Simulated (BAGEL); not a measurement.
# HF/def2-SVPD (density fitting with qzvpp-jkfit) run of CuH2ClO (SMILES [OH2+][Cu-][Cl])

Aim: the vertical singlet–triplet gap of CuH2ClO at HF/def2-SVPD (density fitting with qzvpp-jkfit), from 2 runs. 

The results are computed with BAGEL 1.2.2.

7 further runs of the same task are left out: 5 that didn't finish, 2 set aside as unsound or not needed.

**1. The molecule**

CuH2ClO has 5 atoms, charge 0, and is taken as a singlet. As SMILES, `[OH2+][Cu-][Cl]`. Geometry: relaxed at PBE0-D4/def2-TZVP. This is one conformer, not always the lowest.

Bond lengths: O1–Cu2 1.957 Å, Cu2–Cl3 2.072 Å, O1–H4 0.962 Å, O1–H5 0.962 Å. Angles: O1–Cu2–Cl3 179.4°, Cu2–O1–H4 115.2°, Cu2–O1–H5 115.2°, H4–O1–H5 107.1°.

**2. The energy at HF/def2-SVPD (density fitting with qzvpp-jkfit)**

Input file input.json:

```json
{ "bagel" : [

{
  "title" : "molecule",
  "basis" : "def2-svpd.json",
  "df_basis" : "qzvpp-jkfit",
  "angstrom" : true,
  "geometry" : [
    { "atom" : "O", "xyz" : [   -0.651300,    0.716900,   -0.357000 ] },
    { "atom" : "Cu", "xyz" : [    0.713600,   -0.423800,    0.458100 ] },
    { "atom" : "Cl", "xyz" : [    2.150600,   -1.649200,    1.309900 ] },
    { "atom" : "H", "xyz" : [   -1.560200,    0.489100,   -0.137400 ] },
    { "atom" : "H", "xyz" : [   -0.602700,    0.793300,   -1.315100 ] }
  ]
},
{
  "title" : "hf"
},
{
  "title" : "print",
  "file" : "orbitals.molden",
  "orbitals" : true
}

]}
```

The basis set def2-SVPD is read from a file made from the Basis Set Exchange's data (not shown).

Command:

```
$ BAGEL_NUM_THREADS=1 BAGEL input.json > input.out
```

The log of the run:

```text
* using 1 threads per process

  ===============================================================
  ===============================================================

  *** Geometry ***

  { "atom" : "O", "xyz" : [     -1.230779,      1.354745,     -0.674632 ] },
  { "atom" : "Cu", "xyz" : [      1.348509,     -0.800866,      0.865684 ] },
  { "atom" : "Cl", "xyz" : [      4.064045,     -3.116536,      2.475352 ] },
  { "atom" : "H", "xyz" : [     -2.948351,      0.924265,     -0.259648 ] },
  { "atom" : "H", "xyz" : [     -1.138938,      1.499120,     -2.485179 ] },

  Number of auxiliary basis functions:      505

  Since a DF basis is specified, we compute 2- and 3-index integrals:
    o Being stored without compression. Storage requirement is 0.040 GB

  Number of basis functions:      100
  Number of electrons      :       56

    * METHOD: MOLECULE                             0.32

  *** RHF ***

  === Nuclear Repulsion ===
   231.8257583586

      * DIIS with orbital gradients will be used.

  === RHF iteration (def2-svpd.json) ===
      0      -2173.56015559          0.02761848           0.11
      1      -2172.59602664          0.05506067           0.11
      2      -2174.10545071          0.00559412           0.09
      3      -2174.11838732          0.00156815           0.09
      4      -2174.12039997          0.00043840           0.09
      5      -2174.12062142          0.00011691           0.09
      6      -2174.12064066          0.00002863           0.09
      7      -2174.12064196          0.00001303           0.09
      8      -2174.12064215          0.00000582           0.09
      9      -2174.12064218          0.00000226           0.09
     10      -2174.12064219          0.00000127           0.09
     11      -2174.12064219          0.00000063           0.09
     12      -2174.12064219          0.00000025           0.10
     13      -2174.12064219          0.00000011           0.09
     14      -2174.12064219          0.00000006           0.09
     15      -2174.12064219          0.00000003           0.09
     16      -2174.12064219          0.00000001           0.10
     17      -2174.12064219          0.00000001           0.09
    * SCF iteration converged.

    * Permanent dipole moment:
           (    2.755787,    -1.731324,     1.793309) a.u.

    * METHOD: HF                                   1.94

    * METHOD: PRINT                                0.01

  ===============================================================
```

Run time: 2.5 s. Hardware: 1 thread of Intel Xeon 6975P-C (Granite Rapids), shared host; peak memory 0.15 GiB.

**3. The triplet at the same level**

Input file calc.json:

```json
{ "bagel" : [

{
  "title" : "molecule",
  "basis" : "def2-svpd.json",
  "df_basis" : "qzvpp-jkfit",
  "angstrom" : true,
  "geometry" : [
    { "atom" : "O", "xyz" : [   -0.651300,    0.716900,   -0.357000 ] },
    { "atom" : "Cu", "xyz" : [    0.713600,   -0.423800,    0.458100 ] },
    { "atom" : "Cl", "xyz" : [    2.150600,   -1.649200,    1.309900 ] },
    { "atom" : "H", "xyz" : [   -1.560200,    0.489100,   -0.137400 ] },
    { "atom" : "H", "xyz" : [   -0.602700,    0.793300,   -1.315100 ] }
  ]
},
{
  "title" : "uhf",
  "nopen" : 2
},
{
  "title" : "print",
  "file" : "orbitals.molden",
  "orbitals" : true
}

]}
```

The basis set def2-SVPD is read from a file made from the Basis Set Exchange's data (not shown).

Command:

```
$ BAGEL_NUM_THREADS=1 BAGEL calc.json > calc.out
```

The log of the run:

```text
* using 1 threads per process

  ===============================================================
  ===============================================================

  *** Geometry ***

  { "atom" : "O", "xyz" : [     -1.230779,      1.354745,     -0.674632 ] },
  { "atom" : "Cu", "xyz" : [      1.348509,     -0.800866,      0.865684 ] },
  { "atom" : "Cl", "xyz" : [      4.064045,     -3.116536,      2.475352 ] },
  { "atom" : "H", "xyz" : [     -2.948351,      0.924265,     -0.259648 ] },
  { "atom" : "H", "xyz" : [     -1.138938,      1.499120,     -2.485179 ] },

  Number of auxiliary basis functions:      505

  Since a DF basis is specified, we compute 2- and 3-index integrals:
    o Being stored without compression. Storage requirement is 0.040 GB

  Number of basis functions:      100
  Number of electrons      :       56

    * METHOD: MOLECULE                             0.39

  *** Open-shell HF ***

  === Nuclear Repulsion ===
   231.8257583586

      * DIIS with orbital gradients will be used.

  === UHF iteration (def2-svpd.json) ===
      0      -2173.27681221          0.05837444           0.28
      1      -2165.35473262          0.21510723           0.28
      2      -2164.63237086          0.14370446           0.28
      3      -2172.44090535          0.08566993           0.28
      4      -2173.67663325          0.03843672           0.27
      5      -2173.96480547          0.01244731           0.26
      6      -2174.01081107          0.00377214           0.28
      7      -2174.01674829          0.00092875           0.26
      8      -2174.01751182          0.00037640           0.25
      9      -2174.01772933          0.00015929           0.26
     10      -2174.01777661          0.00005228           0.19
     11      -2174.01778173          0.00003216           0.16
     12      -2174.01778419          0.00001898           0.20
     13      -2174.01778513          0.00000994           0.22
     14      -2174.01778531          0.00000757           0.20
     15      -2174.01778547          0.00000496           0.20
[... 53 lines of this table left out ...]
     69      -2174.01778348          0.00000001           0.28
     70      -2174.01778348          0.00000001           0.28
     71      -2174.01778348          0.00000001           0.28
     72      -2174.01778348          0.00000001           0.20
     73      -2174.01778348          0.00000001           0.20
     74      -2174.01778348          0.00000001           0.22
     75      -2174.01778348          0.00000001           0.25
     76      -2174.01778348          0.00000001           0.29
    * SCF iteration converged.

    * S^2 (UHF) is 2.0048

    * Permanent dipole moment:
           (    1.538088,    -1.236113,     0.931387) a.u.

    * METHOD: UHF                                 20.08

    * METHOD: PRINT                                0.02

  ===============================================================
```

It took 21 s on 1 thread of Intel Xeon 6975P-C (Granite Rapids), shared host; peak memory 0.15 GiB.

**4. Results**

At HF/def2-SVPD (density fitting with qzvpp-jkfit):

| quantity | value |
| --- | --- |
| singlet: total energy | -2174.12064 Eh |
| singlet: dipole moment | 9.44 D |
| singlet: HOMO energy | -10.00 eV |
| singlet: LUMO energy | 0.51 eV |
| singlet: HOMO–LUMO gap | 10.51 eV |
| triplet: total energy | -2174.01778 Eh |
| triplet: dipole moment | 5.55 D |
| triplet: ⟨S²⟩ | 2.005 |
| vertical energy of the triplet above the singlet | 2.799 eV |

What this shows: At this shape the triplet lies 2.80 eV (270 kJ/mol) above the singlet.
